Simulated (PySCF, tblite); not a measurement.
**C₅H₉GeNS: geometry, infrared bands and NMR shifts**

Wanted: the infrared bands and NMR shifts of C₅H₉GeNS (`C[C@@H]1[GeH2][CH2][C@]1(S)C#N`), by calculation.

The runs use tblite 0.8.0 and PySCF 2.14.0, with density-fitted response routines of our own; the level of theory stands in each step. All values are computed, except where a source is named. Atoms are numbered from 0 throughout.

## Step 1: Starting geometry

17 atoms, charge 0, multiplicity 1; geometry from: force field or distance geometry start.

Bonds of the start (Å): C0–C1 1.50, C1–Ge2 1.93, Ge2–C3 1.91, C3–C4 1.52, C4–S5 1.81, C4–C6 1.45, C6–N7 1.16, C4–C1 1.50, C0–H8 1.12, C0–H9 1.12, C0–H10 1.11, C1–H11 1.12, Ge2–H12 1.54, Ge2–H13 1.53, C3–H14 1.10, C3–H15 1.12, S5–H16 1.41.

## Step 2: Optimising the geometry with GFN2-xTB

Job settings and geometry (Å):

```
{"job": {"kind": "relax", "xc": "GFN2-xTB", "basis": "xTB"}, "charge": 0, "multiplicity": 1}
C     -1.586800    -0.611100     0.698100
C     -0.484900     0.403900     0.613300
Ge    -0.608400     1.335000    -1.073700
C      0.486500    -0.225300    -1.142100
C      0.889700    -0.106000     0.318300
S      2.171300     1.165000     0.499100
C      1.258800    -1.340600     0.984100
N      1.550000    -2.313200     1.535500
H     -2.291000    -0.543500    -0.169600
H     -2.223500    -0.437400     1.601000
H     -1.214400    -1.659400     0.755300
H     -0.534900     1.113200     1.478900
H     -2.022000     1.234600    -1.676700
H      0.084100     2.697000    -1.137600
H      1.305300    -0.221500    -1.872200
H     -0.102800    -1.176900    -1.249300
H      3.315900     0.698200    -0.172300
```

Run with:

```
OMP_NUM_THREADS=1 python probes_run.py task.json out
```

This one command runs all jobs of the session in turn.

Standard output:

```text
step      E/eV     max force
  0    -633.13032    4.509
  1    -633.52361    3.436
  2    -633.46669    6.190
  3    -633.72586    1.351
  4    -633.80592    1.187
  5    -633.90052    1.926
  6    -633.96759    1.157
  7    -634.00507    0.590
  8    -634.03366    0.487
  9    -634.05254    0.672
 10    -634.06769    0.471
 11    -634.07826    0.329
 12    -634.08748    0.337
 13    -634.09564    0.270
 14    -634.10196    0.219
 15    -634.10717    0.158
 16    -634.11144    0.210
 17    -634.11471    0.163
 18    -634.11745    0.177
 19    -634.12023    0.159
 20    -634.12348    0.192
 21    -634.12676    0.185
 22    -634.12936    0.139
 23    -634.13163    0.114
 24    -634.13414    0.192
 25    -634.13687    0.206
 26    -634.13955    0.138
 27    -634.14204    0.128
 28    -634.14469    0.149
 29    -634.14824    0.237
 30    -634.15269    0.236
 31    -634.15650    0.143
 32    -634.15926    0.121
 33    -634.16199    0.156
 34    -634.16503    0.198
 35    -634.16849    0.174
 36    -634.17203    0.146
 37    -634.17522    0.163
 38    -634.17866    0.190
 39    -634.18227    0.204
 40    -634.18662    0.209
 41    -634.18991    0.158
 42    -634.19360    0.123
 43    -634.19634    0.179
 44    -634.20268    0.239
 45    -634.20859    0.233
 46    -634.21151    0.341
 47    -634.21721    0.307
 48    -634.22094    0.180
 49    -634.22583    0.135
 50    -634.22813    0.139
 51    -634.23214    0.168
 52    -634.23593    0.181
 53    -634.23949    0.120
 54    -634.24123    0.163
 55    -634.24283    0.125
 56    -634.24414    0.105
 57    -634.24620    0.084
 58    -634.24733    0.095
 59    -634.24850    0.070
 60    -634.24923    0.062
 61    -634.25005    0.055
 62    -634.25091    0.087
 63    -634.25178    0.094
 64    -634.25257    0.073
 65    -634.25320    0.057
 66    -634.25371    0.060
 67    -634.25414    0.059
 68    -634.25447    0.042
 69    -634.25469    0.038
 70    -634.25492    0.042
 71    -634.25510    0.044
 72    -634.25524    0.026
 73    -634.25535    0.020
 74    -634.25543    0.035
 75    -634.25550    0.042
 76    -634.25557    0.035
 77    -634.25563    0.015
 78    -634.25566    0.017
 79    -634.25570    0.023
 80    -634.25573    0.020
 81    -634.25578    0.013
 82    -634.25582    0.012
 83    -634.25586    0.019
 84    -634.25589    0.022
 85    -634.25592    0.017
 86    -634.25594    0.013
 87    -634.25597    0.013
 88    -634.25599    0.013
 89    -634.25600    0.011
 90    -634.25601    0.005
```

Hardware: 1 thread of Arm Neoverse V1, shared host.

Relaxation path: (not every step is listed) (the energy doesn't fall at every step)

```tsv
step	energy from step 0 (eV)	largest force (eV/Å)
0	0.0000	4.5094
1	-0.3933	3.4362
2	-0.3364	6.1904
3	-0.5955	1.3507
4	-0.6756	1.1869
5	-0.7702	1.9260
6	-0.8373	1.1572
7	-0.8748	0.5905
8	-0.9033	0.4869
15	-0.9769	0.1576
22	-0.9990	0.1385
29	-1.0179	0.2374
36	-1.0417	0.1457
43	-1.0660	0.1786
50	-1.0978	0.1388
57	-1.1159	0.0840
64	-1.1223	0.0735
71	-1.1248	0.0441
78	-1.1253	0.0172
85	-1.1256	0.0171
86	-1.1256	0.0132
87	-1.1257	0.0132
88	-1.1257	0.0134
89	-1.1257	0.0109
90	-1.1257	0.0046
```

Distances of close pairs at the start and the end, largest changes first:

```tsv
bond	before (Å)	after (Å)	change (Å)
Ge2–C3	1.907	1.994	+0.087
C1–Ge2	1.931	2.008	+0.077
S5–H16	1.407	1.333	-0.074
C1–C4	1.496	1.547	+0.052
C4–S5	1.814	1.848	+0.034
C3–H15	1.124	1.091	-0.033
Ge2–H12	1.540	1.508	-0.032
C0–H9	1.118	1.089	-0.029
```

The final coordinates are the input of the step that follows.

## Step 3: Harmonic vibrations with GFN2-xTB

Job settings and geometry (Å):

```
{"job": {"kind": "ir", "xc": "GFN2-xTB", "basis": "xTB"}, "charge": 0, "multiplicity": 1}
C     -1.598084    -0.582724     0.955371
C     -0.523815     0.458670     0.689661
Ge    -0.698211     1.354313    -1.099179
C      0.620670    -0.121978    -1.338502
C      0.805037    -0.155034     0.188414
S      2.125810     1.040438     0.680373
C      1.148147    -1.436826     0.728505
N      1.440103    -2.462829     1.144148
H     -1.768760    -1.201864     0.074036
H     -2.533349    -0.087246     1.211406
H     -1.315324    -1.236707     1.780074
H     -0.367808     1.062796     1.584813
H     -2.016857     1.228947    -1.819533
H     -0.155316     2.747327    -1.254777
H      1.547535     0.019396    -1.890945
H      0.158016    -1.047923    -1.684644
H      3.125207     0.433273     0.040870
```

Standard output:

```text
mode    cm-1     km/mol
  1      65.4      0.59
  2     118.2      3.64
  3     126.2      6.69
  4     181.0      3.85
  5     211.4      5.68
  6     223.3     25.69
  7     237.2      8.13
  8     287.6      1.33
  9     335.1      4.53
 10     355.6      3.06
 11     420.3     23.81
 12     489.5      4.62
 13     492.1      4.50
 14     519.5      9.56
 15     551.2    127.61
 16     604.0     36.29
 17     609.1     27.92
 18     679.5     18.80
 19     769.4     61.29
 20     793.7    207.40
 21     807.4     17.00
 22     840.1     11.86
 23     989.5      5.58
 24    1003.8      5.20
 25    1067.6      0.66
 26    1090.4      4.68
 27    1117.7      6.83
 28    1129.5      1.66
 29    1163.3      2.63
 30    1203.0      7.42
 31    1288.8      0.34
 32    1413.6      4.23
 33    1440.0      5.07
 34    1486.7      2.66
 35    1494.3      4.80
 36    1917.8    258.78
 37    2009.0    468.56
 38    2384.4    181.12
 39    2422.4    112.91
 40    2957.1     20.03
 41    2961.9     29.83
 42    2995.0     25.25
 43    2996.1     30.61
 44    3009.1     26.43
 45    3018.8     18.83
```

Hardware: 1 thread of Arm Neoverse V1, shared host.

The strongest bands and the atoms that carry them (share of the mass-weighted mode):

```tsv
cm⁻¹	km/mol	atoms
551	127.6	H12 43 %, H13 33 %
604	36.3	C3 46 %, C6 15 %
769	61.3	C3 24 %, H14 21 %, H12 13 %, H15 12 %
794	207.4	H13 44 %, H12 35 %
1918	258.8	H12 66 %, H13 33 %
2009	468.6	H13 66 %, H12 33 %
2384	181.1	C6 60 %, N7 40 %
2422	112.9	H16 97 %
```

## Step 4: Shielding tensors: PBE0/pcSseg-1

The job, as its differences from that of step 3:

```diff
@@ -1,2 +1,2 @@
-{"job": {"kind": "ir", "xc": "GFN2-xTB", "basis": "xTB"}, "charge": 0, "multiplicity": 1}
+{"job": {"kind": "nmr", "xc": "PBE0", "basis": "pcSseg-1"}, "charge": 0, "multiplicity": 1}
 C     -1.598084    -0.582724     0.955371
```

Method: GIAO PBE0/pcSseg-1 NMR shielding, non-relativistic, gas phase.

Standard output:

```text
coarse grid: 67000 points
cycle   1  E = -2724.7714007223  dE =  3.734e-01  |g| = 9.753e-01  |ddm| = 4.049e+00
cycle   2  E = -2724.6189629632  dE =  1.524e-01  |g| = 1.264e+00  |ddm| = 1.537e+00
cycle   3  E = -2724.8441469494  dE = -2.252e-01  |g| = 3.942e-01  |ddm| = 1.183e+00
cycle   4  E = -2724.8752022676  dE = -3.106e-02  |g| = 9.556e-02  |ddm| = 3.518e-01
cycle   5  E = -2724.8768164821  dE = -1.614e-03  |g| = 2.187e-02  |ddm| = 1.007e-01
cycle   6  E = -2724.8769368393  dE = -1.204e-04  |g| = 5.142e-03  |ddm| = 2.671e-02
cycle   7  E = -2724.8769420812  dE = -5.242e-06  |g| = 1.644e-03  |ddm| = 7.927e-03
final grid: 140168 points
cycle   8  E = -2724.8770062007  dE =  2.562e-07  |g| = 2.047e-03  |ddm| = 5.958e-03
cycle   9  E = -2724.8770052119  dE =  9.888e-07  |g| = 2.876e-03  |ddm| = 6.664e-03
cycle  10  E = -2724.8770072481  dE = -2.036e-06  |g| = 2.338e-04  |ddm| = 3.755e-03
cycle  11  E = -2724.8770072618  dE = -1.369e-08  |g| = 4.042e-05  |ddm| = 2.780e-04
cycle  12  E = -2724.8770072620  dE = -2.765e-10  |g| = 4.722e-06  |ddm| = 3.384e-05
converged SCF energy = -2724.8770072620

GIAO shielding tensors (ppm)
atom      isotropic    diamagn.    paramagn.     s11        s22        s33       span
  0 C      168.830     245.587     -76.757    154.270    170.121    182.098     27.828
  1 C      146.155     247.236    -101.082    127.366    137.741    173.358     45.992
  2 Ge    1451.119    2756.049   -1304.929   1349.308   1478.226   1525.824    176.515
  3 C      151.722     248.272     -96.549    125.508    138.385    191.274     65.766
  4 C      143.642     250.144    -106.502    133.372    146.782    150.771     17.399
  5 S      438.542    1055.603    -617.062    190.141    376.008    749.475    559.334
  6 C       61.896     259.528    -197.632    -64.022    -51.203    300.911    364.933
  7 N      -37.790     341.131    -378.921   -194.037   -160.149    240.817    434.854
  8 H       30.174      30.160       0.014     26.186     29.225     35.112      8.926
  9 H       30.207      28.578       1.630     25.115     27.562     37.945     12.830
 10 H       29.718      29.302       0.415     24.663     27.876     36.615     11.952
 11 H       29.672      31.528      -1.857     24.475     29.739     34.801     10.327
 12 H       27.275      28.860      -1.585     20.692     22.170     38.964     18.272
 13 H       26.559      28.951      -2.392     19.415     22.810     37.451     18.035
 14 H       29.750      31.214      -1.464     25.356     27.980     35.914     10.558
 15 H       28.948      30.297      -1.350     25.967     26.383     34.493      8.525
 16 H       28.737      30.107      -1.371     22.384     26.545     37.281     14.896
```

It took 50 s on 1 thread of Arm Neoverse V1, shared host; peak memory 0.96 GiB.

The references, computed at this level on geometries of the same kind, shield at (ppm): 1H TMS 31.72, 13C TMS 186.9, 15N NH3 267.7, 33S CS2 504, 73Ge GeMe4 1331. Their shielding less the atom's gives the shift. The references are single molecules in the gas phase, so shifts against H2O, NH3, PH3, H3PO4 or CFCl3 are not on the usual liquid scales and can be off by tens of ppm. Atoms listed in one row are averaged.

```tsv
atoms	environment	σ (ppm)	δ (ppm)
C6	nitrile carbon	61.9	125.0
C4	fully substituted sp3 carbon bonded to S, α to a nitrile	143.6	43.3
C1	sp3 CH bonded to Ge	146.2	40.8
C3	sp3 CH2 bonded to Ge	151.7	35.2
C0	methyl carbon	168.8	18.1
H13	hydrogen on a germanium bonded to 2 C, in a 4-membered ring	26.56	5.16
H12	hydrogen on a germanium bonded to 2 C, in a 4-membered ring	27.28	4.44
H16	hydrogen on a thiol sulfur	28.74	2.98
H15	hydrogen on an sp3 CH2 bonded to Ge	28.95	2.77
H11	hydrogen on an sp3 CH bonded to Ge	29.67	2.05
H14	hydrogen on an sp3 CH2 bonded to Ge	29.75	1.97
H8, H9, H10	hydrogen on a methyl carbon	30.03	1.68
Ge2	germanium bonded to 2 C, 2 H, in a 4-membered ring	1451	-120
S5	thiol sulfur	439	65
N7	nitrile nitrogen	-37.8	305.5
```

The run also stored atomic charges by several schemes (e):

```tsv
atoms	Mulliken	IAO	Hirshfeld	ESP fit
C0	-0.18	-0.42	-0.12	-0.62
C1	-0.41	-0.31	-0.10	0.11
Ge2	0.42	0.60	0.34	0.26
C3	-0.25	-0.49	-0.16	-0.31
C4	-0.65	-0.07	0.02	-0.38
S5	0.04	-0.04	-0.01	-0.26
C6	0.27	0.13	0.07	0.52
N7	-0.24	-0.25	-0.22	-0.49
```

Mayer bond orders: C0–C1 1.03, C1–Ge2 0.87, Ge2–C3 0.92, C3–C4 0.91, C4–S5 1.10, C4–C6 0.93, C6–N7 3.05, C4–C1 0.87.

Ring of atoms C1, Ge2, C3, C4: NICS(0) -2.5, NICS(1) -1.8, NICS(1)zz 2.1 ppm (means of both faces).

## Step 5: Summary of results

```
                                                              quantity                                         value
                             strongest single infrared mode (GFN2-xTB)                         2009 cm⁻¹, 469 km/mol
                                          zero-point energy (GFN2-xTB)                                 74.7 kcal/mol
                                13C shifts against TMS (PBE0/pcSseg-1)             125.0, 43.3, 40.8, 35.2, 18.1 ppm
1H shifts against TMS (PBE0/pcSseg-1, means over atoms taken as alike)  5.16, 4.44, 2.98, 2.77, 2.05, 1.97, 1.68 ppm
                             73Ge shifts against GeMe4 (PBE0/pcSseg-1)                                      -120 ppm
                                33S shifts against CS2 (PBE0/pcSseg-1)                                        65 ppm
                                15N shifts against NH3 (PBE0/pcSseg-1)                                     305.5 ppm
```

What this shows: The optimisation took 90 steps and gained 1.126 eV; among the close pairs (by a distance rule), Ge2–C3 changed most, from 1.907 to 1.994 Å. No mode is imaginary among the 45: a minimum at this level. The strongest single mode, at 2009 cm⁻¹, moves mainly H13 and H12. GFN2-xTB is a fitted tight-binding method: band positions and strengths are rough. Its intensities can rank the bands wrongly. C6 (nitrile carbon) lies farthest downfield among carbon, at 125.0 ppm; typical of a nitrile. At PBE0/pcSseg-1: The widest tensor belongs to S5: span 559 ppm, with a paramagnetic part of -617 ppm. Spin-orbit coupling is left out, which matters for shieldings and couplings at and beside the heavy atoms.
